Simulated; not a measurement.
# CH6OSSi2: geometry optimisation

The task: find the minimum of CH6OSSi2 nearest to the start.

Method: RKS PBE-D4/def2-SVP; program: unnamed code.

## Step 1: The starting structure

SMILES `O[SiH2]C([SiH3])=S`, 11 atoms, charge 0, spin multiplicity 1.

Atoms are counted from 1 here; the program's logs count them from 0.

Bond lengths: O1–Si2 1.668 Å, O1–H6 0.990 Å, Si2–C3 1.914 Å, Si2–H7 1.506 Å, Si2–H8 1.504 Å, C3–Si4 1.902 Å, C3–S5 1.652 Å, Si4–H9 1.506 Å, Si4–H10 1.500 Å, Si4–H11 1.506 Å. Angles: Si2–O1–H6 107.6°, O1–Si2–C3 106.9°, O1–Si2–H7 112.7°, O1–Si2–H8 112.2°, C3–Si2–H7 107.5°, C3–Si2–H8 108.6°, H7–Si2–H8 108.7°, Si2–C3–Si4 123.2°, Si2–C3–S5 115.9°, Si4–C3–S5 120.8°, C3–Si4–H9 109.7°, C3–Si4–H10 110.7°, C3–Si4–H11 107.2°, H9–Si4–H10 110.9°, H9–Si4–H11 108.2°, H10–Si4–H11 110.1°.

Coordinates:

```
O    -2.0463    1.7537    0.5132
Si   -0.9798    0.5606    0.9839
C     0.1399    0.1898   -0.5235
Si    1.4260   -1.2119   -0.5475
S    -0.1037    1.1371   -1.8546
H    -1.8084    2.0196   -0.4101
H    -0.0870    0.9929    2.1163
H    -1.6847   -0.7075    1.3817
H     2.0071   -1.3895    0.8300
H     2.5038   -0.9241   -1.5507
H     0.6984   -2.4776   -0.9181
```

## Step 2: Relaxation

File input.yaml:

```yaml
crystal:
  periodic: [false, false, false]
  atoms:
    - { symbol: O, position_ang: [-2.046313, 1.753708, 0.513206] }
    - { symbol: Si, position_ang: [-0.979788, 0.560612, 0.983859] }
    - { symbol: C, position_ang: [0.139866, 0.189833, -0.523459] }
    - { symbol: Si, position_ang: [1.425985, -1.211877, -0.547503] }
    - { symbol: S, position_ang: [-0.103684, 1.137125, -1.854602] }
    - { symbol: H, position_ang: [-1.808424, 2.019621, -0.410129] }
    - { symbol: H, position_ang: [-0.08696, 0.992917, 2.116341] }
    - { symbol: H, position_ang: [-1.684688, -0.707503, 1.381698] }
    - { symbol: H, position_ang: [2.007117, -1.389509, 0.829991] }
    - { symbol: H, position_ang: [2.50385, -0.924143, -1.550667] }
    - { symbol: H, position_ang: [0.698439, -2.477585, -0.918135] }
basis:
  gaussian: { orbitals: def2-SVP }
hamiltonian:
  xc: pbe
  dispersion: d4
output:
  forces: true
relax:
  f_tol: 0.003
  max_steps: 120
```

Run with:

```
dft run input.yaml --threads 1 --pin off --max-ram 2560MiB --backend cpu --events-out ev --progress --plain --runs-dir out
```

Standard output:

```text
Warning: RAYON_NUM_THREADS=1 ignored (pool sized by the plan → 1); use --threads N
The last accepted step is kept in <dir> (removed where the run ends without a failure and the disk answers)
Engine: dft, x86_64-unknown-linux-gnu
Functional definition: PBE
  parameter kappa = 0.804
  parameter beta = 0.06672455060314922
  exchange = pbe_x(kappa = kappa, mu = beta*pi^2/3)
  correlation = pbe_c(beta = beta)
1246 factors; their error is unknown
mean field evaluation 1: about -29734.2282 eV, gradient 7.0e1 eV
mean field evaluation 2: about -29688.2731 eV, gradient 1.5e2 eV
mean field evaluation 4: about -29743.0992 eV, gradient 2.9e1 eV
mean field evaluation 8: about -29745.2081 eV, gradient 3.4e-1 eV
mean field evaluation 16: about -29745.1136 eV, gradient 3.5e-4 eV
mean field -29745.11360629 eV, -1093.1127630690 hartree, gradient 4.2e-5 eV, S^2 0.000000; 1 other end points of the search recorded, 0 dependent functions left out
the calculation of the forces begins
reference -29745.11364414 eV, -1093.1127644601 hartree; 32, 32 occupied and 80, 80 virtual orbitals, 1246 factors
relax step   1: F+E_penalty+E_count = -29745.42597052 eV  Δ(F+E_penalty+E_count) = +0.000e0 eV  max|allowed force component| = 1.054e-2 eV/Å  Δτ_max = 0.0000 Å  (41 SCF iters, accepted)
these checks for a lower state are left out or cut short: starts, cluster_reference, orbital_swaps, neighbouring_geometries, increment
1246 factors; their error is unknown
mean field -29745.11371776 eV, -1093.1127671653 hartree, gradient 1.7e-5 eV, S^2 0.000000; 0 other end points of the search recorded, 0 dependent functions left out
the calculation of the forces begins
reference -29745.11375561 eV, -1093.1127685564 hartree; 32, 32 occupied and 80, 80 virtual orbitals, 1246 factors
relax step   2: F+E_penalty+E_count = -29745.42602481 eV  Δ(F+E_penalty+E_count) = -5.429e-5 eV  max|allowed force component| = 6.528e-3 eV/Å  Δτ_max = 0.0049 Å  (23 SCF iters, accepted)
these checks for a lower state are left out or cut short: starts, cluster_reference, orbital_swaps, neighbouring_geometries, increment
1246 factors; their error is unknown
mean field evaluation 32: about -29745.1139 eV, gradient 1.4e-1 eV
mean field -29745.11391242 eV, -1093.1127743193 hartree, gradient 7.8e-6 eV, S^2 0.000000; 0 other end points of the search recorded, 0 dependent functions left out
the calculation of the forces begins
reference -29745.11395027 eV, -1093.1127757099 hartree; 32, 32 occupied and 80, 80 virtual orbitals, 1246 factors
relax step   3: F+E_penalty+E_count = -29745.42612199 eV  Δ(F+E_penalty+E_count) = -9.718e-5 eV  max|allowed force component| = 1.427e-2 eV/Å  Δτ_max = 0.0129 Å  (31 SCF iters, accepted)
these checks for a lower state are left out or cut short: starts, cluster_reference, orbital_swaps, neighbouring_geometries, increment
1246 factors; their error is unknown
mean field -29745.11401769 eV, -1093.1127781877 hartree, gradient 7.8e-6 eV, S^2 0.000000; 0 other end points of the search recorded, 0 dependent functions left out
the calculation of the forces begins
reference -29745.11405551 eV, -1093.1127795776 hartree; 32, 32 occupied and 80, 80 virtual orbitals, 1246 factors
relax step   4: F+E_penalty+E_count = -29745.42619277 eV  Δ(F+E_penalty+E_count) = -7.078e-5 eV  max|allowed force component| = 1.658e-2 eV/Å  Δτ_max = 0.0204 Å  (30 SCF iters, accepted)
these checks for a lower state are left out or cut short: starts, cluster_reference, orbital_swaps, neighbouring_geometries, increment
1246 factors; their error is unknown
mean field -29745.11405833 eV, -1093.1127796811 hartree, gradient 7.8e-6 eV, S^2 0.000000; 0 other end points of the search recorded, 0 dependent functions left out
the calculation of the forces begins
reference -29745.11409613 eV, -1093.1127810703 hartree; 32, 32 occupied and 80, 80 virtual orbitals, 1246 factors
relax step   5: F+E_penalty+E_count = -29745.42625422 eV  Δ(F+E_penalty+E_count) = -6.146e-5 eV  max|allowed force component| = 1.361e-2 eV/Å  Δτ_max = 0.0101 Å  (31 SCF iters, accepted)
these checks for a lower state are left out or cut short: starts, cluster_reference, orbital_swaps, neighbouring_geometries, increment
1246 factors; their error is unknown
mean field -29745.11406622 eV, -1093.1127799712 hartree, gradient 7.8e-6 eV, S^2 0.000000; 0 other end points of the search recorded, 0 dependent functions left out
the calculation of the forces begins
reference -29745.11410400 eV, -1093.1127813595 hartree; 32, 32 occupied and 80, 80 virtual orbitals, 1246 factors
relax step   6: F+E_penalty+E_count = -29745.42631448 eV  Δ(F+E_penalty+E_count) = -6.025e-5 eV  max|allowed force component| = 8.312e-3 eV/Å  Δτ_max = 0.0138 Å  (30 SCF iters, accepted)
these checks for a lower state are left out or cut short: starts, cluster_reference, orbital_swaps, neighbouring_geometries, increment
1246 factors; their error is unknown
mean field evaluation 64: about -29745.1141 eV, gradient 7.9e-6 eV
mean field -29745.11409173 eV, -1093.1127809086 hartree, gradient 7.9e-6 eV, S^2 0.000000; 0 other end points of the search recorded, 0 dependent functions left out
the calculation of the forces begins
reference -29745.11412947 eV, -1093.1127822956 hartree; 32, 32 occupied and 80, 80 virtual orbitals, 1246 factors
relax step   7: F+E_penalty+E_count = -29745.42638357 eV  Δ(F+E_penalty+E_count) = -6.909e-5 eV  max|allowed force component| = 1.198e-2 eV/Å  Δτ_max = 0.0229 Å  (30 SCF iters, accepted)
these checks for a lower state are left out or cut short: starts, cluster_reference, orbital_swaps, neighbouring_geometries, increment
1246 factors; their error is unknown
mean field -29745.11415836 eV, -1093.1127833574 hartree, gradient 7.9e-6 eV, S^2 0.000000; 0 other end points of the search recorded, 0 dependent functions left out
the calculation of the forces begins
reference -29745.11419608 eV, -1093.1127847432 hartree; 32, 32 occupied and 80, 80 virtual orbitals, 1246 factors
relax step   8: F+E_penalty+E_count = -29745.42645499 eV  Δ(F+E_penalty+E_count) = -7.142e-5 eV  max|allowed force component| = 1.577e-2 eV/Å  Δτ_max = 0.0313 Å  (30 SCF iters, accepted)
these checks for a lower state are left out or cut short: starts, cluster_reference, orbital_swaps, neighbouring_geometries, increment
1246 factors; their error is unknown
mean field -29745.11425333 eV, -1093.1127868472 hartree, gradient 7.9e-6 eV, S^2 0.000000; 0 other end points of the search recorded, 0 dependent functions left out
the calculation of the forces begins
reference -29745.11429102 eV, -1093.1127882326 hartree; 32, 32 occupied and 80, 80 virtual orbitals, 1246 factors
relax step   9: F+E_penalty+E_count = -29745.42651308 eV  Δ(F+E_penalty+E_count) = -5.809e-5 eV  max|allowed force component| = 1.994e-2 eV/Å  Δτ_max = 0.0205 Å  (30 SCF iters, accepted)
these checks for a lower state are left out or cut short: starts, cluster_reference, orbital_swaps, neighbouring_geometries, increment
1246 factors; their error is unknown
mean field -29745.11435949 eV, -1093.1127907485 hartree, gradient 7.9e-6 eV, S^2 0.000000; 0 other end points of the search recorded, 0 dependent functions left out
the calculation of the forces begins
reference -29745.11439717 eV, -1093.1127921334 hartree; 32, 32 occupied and 80, 80 virtual orbitals, 1246 factors
relax step  10: F+E_penalty+E_count = -29745.42657271 eV  Δ(F+E_penalty+E_count) = -5.963e-5 eV  max|allowed force component| = 1.734e-2 eV/Å  Δτ_max = 0.0251 Å  (30 SCF iters, accepted)
these checks for a lower state are left out or cut short: starts, cluster_reference, orbital_swaps, neighbouring_geometries, increment
1246 factors; their error is unknown
mean field -29745.11441102 eV, -1093.1127926421 hartree, gradient 7.9e-6 eV, S^2 0.000000; 0 other end points of the search recorded, 0 dependent functions left out
the calculation of the forces begins
reference -29745.11444870 eV, -1093.1127940268 hartree; 32, 32 occupied and 80, 80 virtual orbitals, 1246 factors
relax step  11: F+E_penalty+E_count = -29745.42659333 eV  Δ(F+E_penalty+E_count) = -2.062e-5 eV  max|allowed force component| = 1.662e-2 eV/Å  Δτ_max = 0.0184 Å  (31 SCF iters, accepted)
these checks for a lower state are left out or cut short: starts, cluster_reference, orbital_swaps, neighbouring_geometries, increment
1246 factors; their error is unknown
mean field evaluation 96: about -29745.1144 eV, gradient 5.2e-4 eV
mean field -29745.11444474 eV, -1093.1127938814 hartree, gradient 1.2e-5 eV, S^2 0.000000; 0 other end points of the search recorded, 0 dependent functions left out
the calculation of the forces begins
reference -29745.11448241 eV, -1093.1127952659 hartree; 32, 32 occupied and 80, 80 virtual orbitals, 1246 factors
relax step  12: F+E_penalty+E_count = -29745.42662640 eV  Δ(F+E_penalty+E_count) = -3.307e-5 eV  max|allowed force component| = 1.510e-2 eV/Å  Δτ_max = 0.0065 Å  (23 SCF iters, accepted)
these checks for a lower state are left out or cut short: starts, cluster_reference, orbital_swaps, neighbouring_geometries, increment
1246 factors; their error is unknown
mean field -29745.11443646 eV, -1093.1127935773 hartree, gradient 1.1e-5 eV, S^2 0.000000; 0 other end points of the search recorded, 0 dependent functions left out
the calculation of the forces begins
reference -29745.11447413 eV, -1093.1127949617 hartree; 32, 32 occupied and 80, 80 virtual orbitals, 1246 factors
relax step  13: F+E_penalty+E_count = -29745.42664640 eV  Δ(F+E_penalty+E_count) = -1.999e-5 eV  max|allowed force component| = 4.280e-3 eV/Å  Δτ_max = 0.0022 Å  (23 SCF iters, accepted)
these checks for a lower state are left out or cut short: starts, cluster_reference, orbital_swaps, neighbouring_geometries, increment
1246 factors; their error is unknown
mean field -29745.11444311 eV, -1093.1127938216 hartree, gradient 2.2e-5 eV, S^2 0.000000; 0 other end points of the search recorded, 0 dependent functions left out
the calculation of the forces begins
reference -29745.11448078 eV, -1093.1127952060 hartree; 32, 32 occupied and 80, 80 virtual orbitals, 1246 factors
relax step  14: F+E_penalty+E_count = -29745.42665270 eV  Δ(F+E_penalty+E_count) = -6.307e-6 eV  max|allowed force component| = 5.083e-4 eV/Å  Δτ_max = 0.0026 Å  (23 SCF iters, accepted)
these checks for a lower state are left out or cut short: starts, cluster_reference, orbital_swaps, neighbouring_geometries, increment
1246 factors; their error is unknown
mean field -29745.11445056 eV, -1093.1127940954 hartree, gradient 1.2e-5 eV, S^2 0.000000; 0 other end points of the search recorded, 0 dependent functions left out
the calculation of the forces begins
reference -29745.11448823 eV, -1093.1127954797 hartree; 32, 32 occupied and 80, 80 virtual orbitals, 1246 factors
relax step  15: F+E_penalty+E_count = -29745.42665656 eV  Δ(F+E_penalty+E_count) = -3.859e-6 eV  max|allowed force component| = 2.170e-3 eV/Å  Δτ_max = 0.0070 Å  (23 SCF iters, accepted)
these checks for a lower state are left out or cut short: starts, cluster_reference, orbital_swaps, neighbouring_geometries, increment
1246 factors; their error is unknown
mean field -29745.11446431 eV, -1093.1127946007 hartree, gradient 8.0e-6 eV, S^2 0.000000; 0 other end points of the search recorded, 0 dependent functions left out
the calculation of the forces begins
reference -29745.11450198 eV, -1093.1127959848 hartree; 32, 32 occupied and 80, 80 virtual orbitals, 1246 factors
relax step  16: F+E_penalty+E_count = -29745.42666099 eV  Δ(F+E_penalty+E_count) = -4.428e-6 eV  max|allowed force component| = 3.522e-3 eV/Å  Δτ_max = 0.0141 Å  (31 SCF iters, accepted)
these checks for a lower state are left out or cut short: starts, cluster_reference, orbital_swaps, neighbouring_geometries, increment
1246 factors; their error is unknown
mean field evaluation 128: about -29745.1145 eV, gradient 1.4e-5 eV
mean field -29745.11446586 eV, -1093.1127946578 hartree, gradient 1.4e-5 eV, S^2 0.000000; 0 other end points of the search recorded, 0 dependent functions left out
the calculation of the forces begins
reference -29745.11450353 eV, -1093.1127960419 hartree; 32, 32 occupied and 80, 80 virtual orbitals, 1246 factors
relax step  17: F+E_penalty+E_count = -29745.42666265 eV  Δ(F+E_penalty+E_count) = -1.658e-6 eV  max|allowed force component| = 2.053e-3 eV/Å  Δτ_max = 0.0071 Å  (23 SCF iters, accepted)
1246 factors; their error is unknown
mean field -29745.11446586 eV, -1093.1127946578 hartree, gradient 1.4e-5 eV, S^2 0.000000; 2 other end points of the search recorded, 0 dependent functions left out
the calculation of the forces begins
reference -29745.11450353 eV, -1093.1127960419 hartree; 32, 32 occupied and 80, 80 virtual orbitals, 1246 factors
Total energy: -29745.42670031 eV, -1093.1242690620 hartree
Atom 0 at    -2.027623     1.778128     0.526768 Å, force    -0.001068     0.001306     0.000175 eV/Å
Atom 1 at    -0.953380     0.592178     0.999059 Å, force     0.000487     0.000044    -0.000137 eV/Å
Atom 2 at     0.110584     0.161663    -0.530584 Å, force     0.000804    -0.002053     0.000890 eV/Å
Atom 3 at     1.418905    -1.222168    -0.548484 Å, force    -0.000681     0.000644    -0.000015 eV/Å
Atom 4 at    -0.192118     1.038923    -1.896904 Å, force    -0.000280     0.000848    -0.001244 eV/Å
Atom 5 at    -1.837665     1.996232    -0.419773 Å, force     0.000658    -0.000843     0.000249 eV/Å
Atom 6 at    -0.023711     1.054985     2.088921 Å, force    -0.000195    -0.000221     0.000078 eV/Å
Atom 7 at    -1.650085    -0.659693     1.459876 Å, force     0.000027     0.000024    -0.000002 eV/Å
Atom 8 at     1.874876    -1.512079     0.856893 Å, force     0.000257     0.000236    -0.000160 eV/Å
Atom 9 at     2.581856    -0.826868    -1.410643 Å, force    -0.000077    -0.000082     0.000299 eV/Å
Atom 10 at     0.763760    -2.458103    -1.104528 Å, force     0.000070     0.000097    -0.000132 eV/Å
Dipole moment:     0.249847    -0.218805    -0.051270 e Å
```

It took 91 s on 1 thread of AMD EPYC 7R43 (Zen 3), shared host; peak memory 0.17 GiB.

Step by step:

| step | energy from step 1 (eV) | largest force component (eV/Å) |
| --- | --- | --- |
| 1 | 0.0000 | 0.0105 |
| 2 | -0.0001 | 0.0065 |
| 3 | -0.0002 | 0.0143 |
| 4 | -0.0002 | 0.0166 |
| 5 | -0.0003 | 0.0136 |
| 6 | -0.0003 | 0.0083 |
| 7 | -0.0004 | 0.0120 |
| 8 | -0.0005 | 0.0158 |
| 9 | -0.0005 | 0.0199 |
| 10 | -0.0006 | 0.0173 |
| 11 | -0.0006 | 0.0166 |
| 12 | -0.0007 | 0.0151 |
| 13 | -0.0007 | 0.0043 |
| 14 | -0.0007 | 0.0005 |
| 15 | -0.0007 | 0.0022 |
| 16 | -0.0007 | 0.0035 |
| 17 | -0.0007 | 0.0021 |

Bonds that changed most:

| bond | before (Å) | after (Å) | change (Å) |
| --- | --- | --- | --- |
| C3–Si4 | 1.902 | 1.904 | +0.002 |
| Si2–C3 | 1.914 | 1.912 | -0.002 |
| Si4–H11 | 1.506 | 1.505 | -0.001 |
| Si2–H8 | 1.504 | 1.505 | +0.001 |
| Si4–H10 | 1.500 | 1.501 | +0.000 |
| O1–Si2 | 1.668 | 1.668 | +0.000 |
| C3–S5 | 1.652 | 1.652 | -0.000 |
| O1–H6 | 0.990 | 0.990 | -0.000 |

## Step 3: Summary of results

| quantity | value |
| --- | --- |
| energy gained | 0.0007 eV |
| root mean square move | 0.117 Å |
| dipole moment | 1.61 D |

Bond lengths: O1–Si2 1.668 Å, O1–H6 0.990 Å, Si2–C3 1.912 Å, Si2–H7 1.505 Å, Si2–H8 1.505 Å, C3–Si4 1.904 Å, C3–S5 1.652 Å, Si4–H9 1.506 Å, Si4–H10 1.501 Å, Si4–H11 1.505 Å. Angles: Si2–O1–H6 107.7°, O1–Si2–C3 107.0°, O1–Si2–H7 112.6°, O1–Si2–H8 112.3°, C3–Si2–H7 107.7°, C3–Si2–H8 108.4°, H7–Si2–H8 108.7°, Si2–C3–Si4 123.6°, Si2–C3–S5 116.1°, Si4–C3–S5 120.3°, C3–Si4–H9 109.8°, C3–Si4–H10 110.3°, C3–Si4–H11 107.5°, H9–Si4–H10 110.6°, H9–Si4–H11 108.6°, H10–Si4–H11 110.0°. No frequencies were computed here.
